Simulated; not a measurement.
# CO on a two-dimensional sheet of MoS₂ of the 1T type: a probe moved over the surface at fixed height, part 3 of 3

A grid of calculations on CO on a two-dimensional sheet of MoS₂ of the 1T type (3 atoms of substrate and one adsorbate in a 1 × 1 cell), to see where the energy is lowest and how it rises around there.

DFT PBE+D3(BJ), scalar-relativistic, plane waves, PAW.

### Step 8. The run at (2/6, 4/6) of the map's two axes

Input file input.yaml:

```yaml
crystal:
  lattice:
    - [3.1348192647, 0.0, 0.0]
    - [-1.5674096324, 2.7148331195, 0.0]
    - [0.0, 0.0, 21.7689729337]
  atoms:
    - { symbol: Mo, position: [0.0, 0.0, 0.2576826424] }
    - { symbol: S, position: [0.3333333333, 0.6666666667, 0.3316175253] }
    - { symbol: S, position: [0.6666666667, 0.3333333333, 0.1837477594] }
    - { symbol: O, position: [0.6666666667, 1.3333333333, 0.4648346509] }
    - { symbol: C, position: [0.6666666667, 1.3333333333, 0.5176621317] }
basis:
  ecutwfc: 420
kpoints:
  mp_grid: { grid: [9, 9, 1] }
hamiltonian:
  xc: pbe
  pseudopotentials: { kind: paw, paw: { folder: soft_1 } }
  dispersion: d3bj
scf:
  occupations: { method: gaussian, width: 0.1 }
output:
  forces: true
  eigenvalues: true
efield:
  axis: 3
  dipole_correction: true
  ramp_width: 0.04
```

The run is started by

```bash
> dft run input.yaml --threads 1 --pin off --max-ram 3072MiB --backend cpu --events-out ev --progress --plain --runs-dir out
```

Log, shortened:

```text
[...]
SCF converged after 10 iterations
Free energy (F): -7579.621157 eV
[...]
E sigma→0 (E₀):  -7579.618935 eV
Entropy (-TS):   -0.004445 eV (-0.889 meV/atom)
Fermi energy:    0.609397 eV
Dipole field:    D = -0.018903 V/Å  (p = -0.019353 e·Å, saw-weighted, corrected)
Work function:   Φ+ = 5.5580 eV   Φ− = 5.1465 eV
Levels:          The Fermi level and band energies are counted from a zero that moves with the ramp; work functions are not
[...]
--- Forces (eV/Å), atoms counted from 1 ---
  atom   1  Mo     0.00000000    -0.00000000     0.03234488
  atom   2  S      0.00000000    -0.00000000    -0.11273649
  atom   3  S     -0.00000000     0.00000000     0.03759552
  atom   4  O      0.00000000    -0.00000000     1.58454861
  atom   5  C     -0.00000000     0.00000000    -1.54173274
[...]
--- Band table (eV; the first three rows and the last of 12) ---
[... band rows left out ...]
[...]
```

Wall time 6.1 s (1 thread of Arm Neoverse V1, shared host); peak memory 0.37 GiB.

From the log: work function 5.56 eV (top face), 5.15 eV (bottom face); dipole along +c -0.019 e·Å per cell.

### Step 9. The run at (4/6, 2/6) of the map's two axes

input.yaml: that of step 8 with these lines changed.

```diff
@@ -9,4 +9,4 @@
     - { symbol: S, position: [0.6666666667, 0.3333333333, 0.1837477594] }
-    - { symbol: O, position: [0.6666666667, 1.3333333333, 0.4648346509] }
-    - { symbol: C, position: [0.6666666667, 1.3333333333, 0.5176621317] }
+    - { symbol: O, position: [1.0, 1.0, 0.4648346509] }
+    - { symbol: C, position: [1.0, 1.0, 0.5176621317] }
 basis:
```

The run is started by

```bash
> dft run input.yaml --threads 1 --pin off --max-ram 3072MiB --backend cpu --events-out ev --progress --plain --runs-dir out
```

Log:

```text
Warning: RAYON_NUM_THREADS=1 ignored (pool sized by the plan → 1); use --threads N
[... 11 set-up lines as earlier in the session ...]
Crystal: 5 atoms, lattice volume = 185.265 Å³
Basis set: ecut = 420 eV, 3613 PW (Γ), exchange–correlation on 48×48×300 points (8 copies of the dense FFT grid, shifted against one another)
Bands: 23, of which v1, the nominal top of the filled ones, is band 18 counted from 1 (17 counted from 0)
[... 2 set-up lines as earlier in the session ...]
k-points: 12 of 81 (time reversal used)
[... 11 set-up lines as earlier in the session ...]
SCF iter   1: F=—  HF=-7581.855311 eV  |F-HF|=—  |Δ(HF+E_count)|=         —  Δρ=6.55e-2  dr2=9.92e0  ethr=3.10e-3  p=-0.000 e·Å  D=-1.68e-7 V/Å  ΔV_dip=0.00 eV  dr2_dipole=6.49e-3  V_vac-E_F(+/−)=5.50/5.50 eV  ⟨swp⟩=11.1  Hψ=1832  notcnv=0
efield: sawtooth ramp at fractional position 0.8307 (placed from the atoms, in the widest stretch of the axis that holds none; the zero of the levels goes with the place), width 0.0400; the density the first Hamiltonian is built on has a dipole p = -0.000 e·Å; the dipole correction subtracts the counter field D = -1.68e-7 V/Å, which shifts the + side's vacuum level by +0.00 eV against the − side's; the planar-averaged density in the ramp window peaks in size at 2.2e-6 e/Å³
preconditioner: auto → LDOS  [metal: Δε(μ)=0.007 eV  Ē_g=8.861 eV  σ=0.100 eV  W_gap=0.04  n_scr=14 (ndim 8)  ℏωp=13.9 eV  f_vac=0.513  D(μ)=1.82/eV (n_scr^D=8)  β→1.0]
SCF iter   2: F=—  HF=-7582.577159 eV  |F-HF|=—  |Δ(HF+E_count)|=   7.22e-1  Δρ=9.07e-2  dr2=1.75e1  ethr=3.10e-3  p=0.088 e·Å  D=8.63e-2 V/Å  ΔV_dip=-1.88 eV  dr2_dipole=6.36e-1  V_vac-E_F(+/−)=2.76/4.64 eV  ⟨swp⟩=4.0  Hψ=898  notcnv=0  defer=7
SCF iter   3: F=—  HF=-7579.848540 eV  |F-HF|=—  |Δ(HF+E_count)|=    2.73e0  Δρ=2.04e-2  dr2=1.10e0  ethr=3.10e-3  p=-0.077 e·Å  D=-7.52e-2 V/Å  ΔV_dip=1.64 eV  dr2_dipole=2.88e-2  V_vac-E_F(+/−)=6.73/5.09 eV  ⟨swp⟩=4.0  Hψ=801  notcnv=0  defer=5
SCF iter   4: F=—  HF=-7579.629093 eV  |F-HF|=—  |Δ(HF+E_count)|=   2.19e-1  Δρ=5.97e-3  dr2=4.18e-2  ethr=3.07e-3  p=-0.025 e·Å  D=-2.46e-2 V/Å  ΔV_dip=0.53 eV  dr2_dipole=8.43e-6  V_vac-E_F(+/−)=5.77/5.24 eV  ⟨swp⟩=2.4  Hψ=579  notcnv=0  defer=5
SCF iter   5: F=—  HF=-7579.628034 eV  |F-HF|=—  |Δ(HF+E_count)|=   1.06e-3  Δρ=1.39e-3  dr2=3.10e-3  ethr=1.16e-4  p=-0.017 e·Å  D=-1.66e-2 V/Å  ΔV_dip=0.36 eV  dr2_dipole=2.07e-4  V_vac-E_F(+/−)=5.50/5.14 eV  ⟨swp⟩=3.0  Hψ=595  notcnv=0  defer=6
SCF iter   6: F=—  HF=-7579.627986 eV  |F-HF|=—  |Δ(HF+E_count)|=   4.73e-5  Δρ=4.30e-4  dr2=2.70e-4  ethr=8.61e-6  p=-0.022 e·Å  D=-2.15e-2 V/Å  ΔV_dip=0.47 eV  dr2_dipole=1.41e-5  V_vac-E_F(+/−)=5.62/5.15 eV  ⟨swp⟩=2.3  Hψ=451  notcnv=0  defer=6
SCF iter   7: F=—  HF=-7579.628072 eV  |F-HF|=—  |Δ(HF+E_count)|=   8.55e-5  Δρ=9.37e-5  dr2=1.98e-5  ethr=7.51e-7  p=-0.024 e·Å  D=-2.31e-2 V/Å  ΔV_dip=0.50 eV  dr2_dipole=1.65e-7  V_vac-E_F(+/−)=5.66/5.15 eV  ⟨swp⟩=2.7  Hψ=518  notcnv=0  defer=6
SCF iter   8: F=—  HF=-7579.627933 eV  |F-HF|=—  |Δ(HF+E_count)|=   1.38e-4  Δρ=2.36e-5  dr2=8.20e-7  ethr=5.51e-8  p=-0.024 e·Å  D=-2.30e-2 V/Å  ΔV_dip=0.50 eV  dr2_dipole=1.03e-8  V_vac-E_F(+/−)=5.65/5.15 eV  ⟨swp⟩=2.3  Hψ=464  notcnv=0  defer=6
SCF iter   9: F=—  HF=-7579.627934 eV  |F-HF|=—  |Δ(HF+E_count)|=   5.74e-7  Δρ=7.73e-6  dr2=2.55e-7  ethr=2.78e-10  p=-0.024 e·Å  D=-2.30e-2 V/Å  ΔV_dip=0.50 eV  dr2_dipole=6.55e-9  V_vac-E_F(+/−)=5.65/5.15 eV  ⟨swp⟩=11.2  Hψ=1587  notcnv=0
SCF iter  10: F=-7579.627934 eV  HF=-7579.627934 eV  |F-HF|=5.72e-9  |Δ(HF+E_count)|=   2.70e-8  Δρ=1.43e-6  dr2=2.22e-9  ethr=2.78e-10  p=-0.023 e·Å  D=-2.29e-2 V/Å  ΔV_dip=0.50 eV  dr2_dipole=3.15e-12  V_vac-E_F(+/−)=5.65/5.15 eV  ⟨swp⟩=5.0  Hψ=998  notcnv=0
SCF 1 converged in 10 iterations: F = -7579.627934 eV  dr2 = 2.22e-9
SCF converged after 10 iterations
Free energy (F): -7579.627934 eV
Harris-Foulkes:  -7579.627934 eV  (|F-HF|=5.72e-9)
Internal energy: -7579.623350 eV  (E = F + TS)
E sigma→0 (E₀):  -7579.625642 eV
Entropy (-TS):   -0.004584 eV (-0.917 meV/atom)
Fermi energy:    0.563473 eV
Dipole field:    D = -0.022929 V/Å  (p = -0.023476 e·Å, saw-weighted, corrected)
Work function:   Φ+ = 5.6520 eV   Φ− = 5.1529 eV
Levels:          The Fermi level and band energies are counted from a zero that moves with the ramp; work functions are not
--- Per-component energies (eV) ---
  E_band       = -525.881783
  E_kinetic    = 877.943781
  E_local      = -21242.064176  (includes V_loc(G=0)·N_el)
  E_nonlocal   = 296.243468
  E_hartree    = 10149.748929
  E_xc         = -468.007506
  E_vxc        = -527.961311  (∫ρ·V_xc dr)
  E_paw        = -4690.768493  (= ΣΔE_a)
  E_vpaw       = -229.010729  (= ΣTr[D̂ρ^β])
  E_aug_tail   = 0.000811  (compensation charges beyond the density's cutoff)
  E_efield     = 0.000269  (sawtooth field / dipole correction)
  E_vefield    = -0.531534  (∫n·V_field dr)
  E_ewald      = 7498.475931
  E_disp       = -1.196364  (pairwise vdW)
  E_smearing   = -0.004584  (= −TS)
  E_closure    = 0.000000  (closes the sum)
  Σ components = -7579.627934   (vs F -7579.627934, Δ=0.00e0)
--- Forces (eV/Å), atoms counted from 1 ---
  atom   1  Mo     0.00000000    -0.00000000     0.02803579
  atom   2  S      0.00000000    -0.00000000    -0.09064673
  atom   3  S     -0.00000000     0.00000000     0.03602614
  atom   4  O      0.00000000    -0.00000000     1.55578077
  atom   5  C     -0.00000000     0.00000000    -1.52917164
  max |Σ_I F_I| component: 2.43e-5 eV/Å
--- Band table (eV; the first three rows and the last of 12) ---
  k-point 0: bands = ["-61.1247", "-35.1984", "-35.0590", "-35.0590", "-23.9356", "-14.3414", "-13.2304", "-9.2335", "-5.8439", "-5.6640", "-5.6640", "-4.8193", "-3.0618", "-3.0618", "-2.4165", "-0.4615", "-0.2048", "-0.2048", "0.5892", "0.5892", "3.8652", "3.8652", "4.5973"]
  k-point 1: bands = ["-61.1194", "-35.1884", "-35.1099", "-35.0706", "-23.9100", "-14.1413", "-13.1564", "-9.1798", "-5.9908", "-5.7042", "-5.5678", "-4.5776", "-3.7830", "-2.9546", "-1.9386", "-1.2286", "-0.7553", "-0.4403", "0.8202", "1.0886", "3.3202", "3.7803", "4.2285"]
  k-point 2: bands = ["-61.1061", "-35.2371", "-35.1628", "-35.0999", "-23.8444", "-13.5958", "-12.9510", "-9.0419", "-6.5259", "-5.8046", "-5.0036", "-4.4713", "-4.1163", "-3.2114", "-2.8562", "-1.6610", "-1.1837", "-0.7618", "1.0755", "1.4770", "3.0864", "3.3878", "3.7755"]
  k-point 11: bands = ["-61.0737", "-35.3537", "-35.3537", "-35.1015", "-23.6824", "-12.0946", "-12.0918", "-8.7021", "-6.8211", "-6.8180", "-5.0629", "-5.0623", "-4.8755", "-3.2908", "-3.2820", "-3.2557", "-3.0882", "1.0566", "1.0589", "1.6708", "2.4838", "2.4939", "3.9240"]
```

It took 6.6 s on 1 thread of Arm Neoverse V1, shared host; peak memory 0.37 GiB.

Read from this run: work function 5.65 eV (top face), 5.15 eV (bottom face); dipole along +c -0.023 e·Å per cell.

### Step 10. Grid point (0/6, 1/6) of the map's two axes

input.yaml: that of step 9 with these lines changed.

```diff
@@ -9,4 +9,4 @@
     - { symbol: S, position: [0.6666666667, 0.3333333333, 0.1837477594] }
-    - { symbol: O, position: [1.0, 1.0, 0.4648346509] }
-    - { symbol: C, position: [1.0, 1.0, 0.5176621317] }
+    - { symbol: O, position: [0.3333333333, 0.8333333333, 0.4648346509] }
+    - { symbol: C, position: [0.3333333333, 0.8333333333, 0.5176621317] }
 basis:
```

The run is started by

```bash
> dft run input.yaml --threads 1 --pin off --max-ram 3072MiB --backend cpu --events-out ev --progress --plain --runs-dir out
```

Log, shortened:

```text
[...]
SCF converged after 10 iterations
Free energy (F): -7579.551125 eV
[...]
E sigma→0 (E₀):  -7579.548820 eV
Entropy (-TS):   -0.004610 eV (-0.922 meV/atom)
Fermi energy:    0.683551 eV
Dipole field:    D = -0.011097 V/Å  (p = -0.011362 e·Å, saw-weighted, corrected)
Work function:   Φ+ = 5.3961 eV   Φ− = 5.1545 eV
Levels:          The Fermi level and band energies are counted from a zero that moves with the ramp; work functions are not
[...]
--- Forces (eV/Å), atoms counted from 1 ---
  atom   1  Mo     0.00662309    -0.00764340     0.01214593
  atom   2  S      0.03457574    -0.05896958    -0.33517469
  atom   3  S      0.00027428    -0.00160418     0.03018138
  atom   4  O     -0.05061126     0.08178878     1.80586923
  atom   5  C      0.00913814    -0.01357164    -1.51294332
[...]
--- Band table (eV; the first three rows and the last of 41) ---
[... band rows left out ...]
[...]
```

Wall time 20 s (1 thread of Arm Neoverse V1, shared host); peak memory 0.44 GiB.

From the log: work function 5.40 eV (top face), 5.15 eV (bottom face); dipole along +c -0.011 e·Å per cell.

### Step 11. Point (0/6, 3/6) of the map's two axes

input.yaml: that of step 10 with these lines changed.

```diff
@@ -9,4 +9,4 @@
     - { symbol: S, position: [0.6666666667, 0.3333333333, 0.1837477594] }
-    - { symbol: O, position: [0.3333333333, 0.8333333333, 0.4648346509] }
-    - { symbol: C, position: [0.3333333333, 0.8333333333, 0.5176621317] }
+    - { symbol: O, position: [0.3333333333, 1.1666666667, 0.4648346509] }
+    - { symbol: C, position: [0.3333333333, 1.1666666667, 0.5176621317] }
 basis:
```

The run is started by

```bash
> dft run input.yaml --threads 1 --pin off --max-ram 3072MiB --backend cpu --events-out ev --progress --plain --runs-dir out
```

Log, shortened:

```text
[...]
SCF converged after 10 iterations
Free energy (F): -7579.615588 eV
[...]
E sigma→0 (E₀):  -7579.613327 eV
Entropy (-TS):   -0.004523 eV (-0.905 meV/atom)
Fermi energy:    0.597579 eV
Dipole field:    D = -0.019813 V/Å  (p = -0.020286 e·Å, saw-weighted, corrected)
Work function:   Φ+ = 5.5815 eV   Φ− = 5.1502 eV
Levels:          The Fermi level and band energies are counted from a zero that moves with the ramp; work functions are not
[...]
--- Forces (eV/Å), atoms counted from 1 ---
  atom   1  Mo     0.00526001     0.00303687     0.02881044
  atom   2  S      0.00147295     0.00085041    -0.12927457
  atom   3  S     -0.00137824    -0.00079573     0.03603556
  atom   4  O     -0.00836639    -0.00483034     1.59610780
  atom   5  C      0.00301168     0.00173879    -1.53165450
[...]
--- Band table (eV; the first three rows and the last of 25) ---
[... band rows left out ...]
[...]
```

Run time: 14 s. Hardware: 1 thread of Arm Neoverse V1, shared host; peak memory 0.4 GiB.

From the log: work function 5.58 eV (top face), 5.15 eV (bottom face); dipole along +c -0.020 e·Å per cell.

### Step 12. Grid point (2/6, 1/6) of the map's two axes

input.yaml: that of step 11 with these lines changed.

```diff
@@ -9,4 +9,4 @@
     - { symbol: S, position: [0.6666666667, 0.3333333333, 0.1837477594] }
-    - { symbol: O, position: [0.3333333333, 1.1666666667, 0.4648346509] }
-    - { symbol: C, position: [0.3333333333, 1.1666666667, 0.5176621317] }
+    - { symbol: O, position: [0.6666666667, 0.8333333333, 0.4648346509] }
+    - { symbol: C, position: [0.6666666667, 0.8333333333, 0.5176621317] }
 basis:
```

The run is started by

```bash
> dft run input.yaml --threads 1 --pin off --max-ram 3072MiB --backend cpu --events-out ev --progress --plain --runs-dir out
```

Log, shortened:

```text
[...]
SCF converged after 10 iterations
Free energy (F): -7579.585620 eV
[...]
E sigma→0 (E₀):  -7579.583327 eV
Entropy (-TS):   -0.004586 eV (-0.917 meV/atom)
Fermi energy:    0.628691 eV
Dipole field:    D = -0.016574 V/Å  (p = -0.016969 e·Å, saw-weighted, corrected)
Work function:   Φ+ = 5.5141 eV   Φ− = 5.1533 eV
Levels:          The Fermi level and band energies are counted from a zero that moves with the ramp; work functions are not
[...]
--- Forces (eV/Å), atoms counted from 1 ---
  atom   1  Mo    -0.01273069    -0.00735007     0.02016340
  atom   2  S     -0.06361793    -0.03672983    -0.22329791
  atom   3  S     -0.00040414    -0.00023333     0.03314231
  atom   4  O      0.09267031     0.05350323     1.68888260
  atom   5  C     -0.01591753    -0.00918999    -1.51886552
[...]
--- Band table (eV; the first three rows and the last of 25) ---
[... band rows left out ...]
[...]
```

It took 12 s on 1 thread of Arm Neoverse V1, shared host; peak memory 0.4 GiB.

From the log: work function 5.51 eV (top face), 5.15 eV (bottom face); dipole along +c -0.017 e·Å per cell.

### Step 13. Point (3/6, 2/6) of the map's two axes

input.yaml: that of step 12 with these lines changed.

```diff
@@ -9,4 +9,4 @@
     - { symbol: S, position: [0.6666666667, 0.3333333333, 0.1837477594] }
-    - { symbol: O, position: [0.6666666667, 0.8333333333, 0.4648346509] }
-    - { symbol: C, position: [0.6666666667, 0.8333333333, 0.5176621317] }
+    - { symbol: O, position: [0.8333333333, 1.0, 0.4648346509] }
+    - { symbol: C, position: [0.8333333333, 1.0, 0.5176621317] }
 basis:
```

The run is started by

```bash
> dft run input.yaml --threads 1 --pin off --max-ram 3072MiB --backend cpu --events-out ev --progress --plain --runs-dir out
```

Log, shortened:

```text
[...]
SCF converged after 10 iterations
Free energy (F): -7579.617488 eV
[...]
E sigma→0 (E₀):  -7579.615202 eV
Entropy (-TS):   -0.004572 eV (-0.914 meV/atom)
Fermi energy:    0.582191 eV
Dipole field:    D = -0.021155 V/Å  (p = -0.021659 e·Å, saw-weighted, corrected)
Work function:   Φ+ = 5.6130 eV   Φ− = 5.1524 eV
Levels:          The Fermi level and band energies are counted from a zero that moves with the ramp; work functions are not
[...]
--- Forces (eV/Å), atoms counted from 1 ---
  atom   1  Mo    -0.00880513    -0.00197270     0.02690990
  atom   2  S     -0.02890039    -0.01697443    -0.12297690
  atom   3  S      0.00057739    -0.00049871     0.03551147
  atom   4  O      0.04537588     0.02273177     1.58790270
  atom   5  C     -0.00824770    -0.00328584    -1.52732379
[...]
--- Band table (eV; the first three rows and the last of 41) ---
[... band rows left out ...]
[...]
```

It took 22 s on 1 thread of Arm Neoverse V1, shared host; peak memory 0.44 GiB.

This gives work function 5.61 eV (top face), 5.15 eV (bottom face); dipole along +c -0.022 e·Å per cell.

### Step 14. All points together

10 points were computed, 26 more follow by symmetry. Energies in meV, from the lowest computed point:

| position of O4 along the second surface vector, from above S2 ↓, position of O4 along the first surface vector, from above S2 → | 0/6 | 1/6 | 2/6 | 3/6 | 4/6 | 5/6 |
| --- | --- | --- | --- | --- | --- | --- |
| 5/6 | 77 | 45 | 15 | 15 | 45 | 77 |
| 4/6 | 33 | 15 | 7 | 15 | 33 | 42 |
| 3/6 | 12 | 15 | 15 | 12 | 10 | 10 |
| 2/6 | 33 | 45 | 33 | 10 | 0 | 10 |
| 1/6 | 77 | 77 | 42 | 10 | 10 | 42 |
| 0/6 | 100 | 77 | 33 | 12 | 33 | 77 |

The dipole moment (e·Å) at each point:

```tsv
position of O4 along the second surface vector, from above S2 ↓, position of O4 along the first surface vector, from above S2 →	0/6	1/6	2/6	3/6	4/6	5/6
5/6	−0.011	−0.015	−0.019	−0.019	−0.015	−0.011
4/6	−0.018	−0.019	−0.019	−0.019	−0.018	−0.017
3/6	−0.020	−0.019	−0.019	−0.020	−0.022	−0.022
2/6	−0.018	−0.015	−0.018	−0.022	−0.024	−0.022
1/6	−0.011	−0.011	−0.017	−0.022	−0.022	−0.017
0/6	−0.008	−0.011	−0.018	−0.020	−0.018	−0.011
```

Energy (meV) at eleven even steps along the easiest path on the interpolated surface, from (4/6, 2/6) of the map's two axes: 0, 1, 4, 7, 10, 12, 13, 12, 10, 8, 7.

### Step 15. Outcome

What follows sums up all 3 parts.

| quantity | value |
| --- | --- |
| lowest point | a threefold hollow over a second-layer Mo atom, (4/6, 2/6) of the map's two axes |
| highest computed point | (0/6, 0/6) of the map's two axes, 100 meV above the lowest |
| dipole moment (e·Å) | −0.024 at (4/6, 2/6) of the map's two axes to −0.008 at (0/6, 0/6) of the map's two axes; −0.024 at the lowest point |
| time for all points | 2.5 min on 1 thread, shared host |
| step 3, run with occupations.method fixed, width left out (against step 2) | not converged, 50 SCF cycles |

In words: The lowest computed point is at a threefold hollow over a second-layer Mo atom, (4/6, 2/6) of the map's two axes. There is a further well near a threefold hollow over a third-layer S atom, (2/6, 4/6) of the map's two axes (7 meV above the lowest at that grid point). The highest computed point, the top site over a surface S atom, (0/6, 0/6) of the map's two axes, lies 100 meV above the lowest. On the interpolated surface the easiest way out of the lowest well to the well at a threefold hollow over a third-layer S atom, (2/6, 4/6) of the map's two axes passes a barrier of about 13 meV. The runs have no spin polarisation; a magnetic state may lie lower. The host is rigid and the atom is kept to this plane, so wells and barriers of the map are not those of diffusion. The final runs have no spin polarisation, so no magnetic state was tried and one may lie lower.
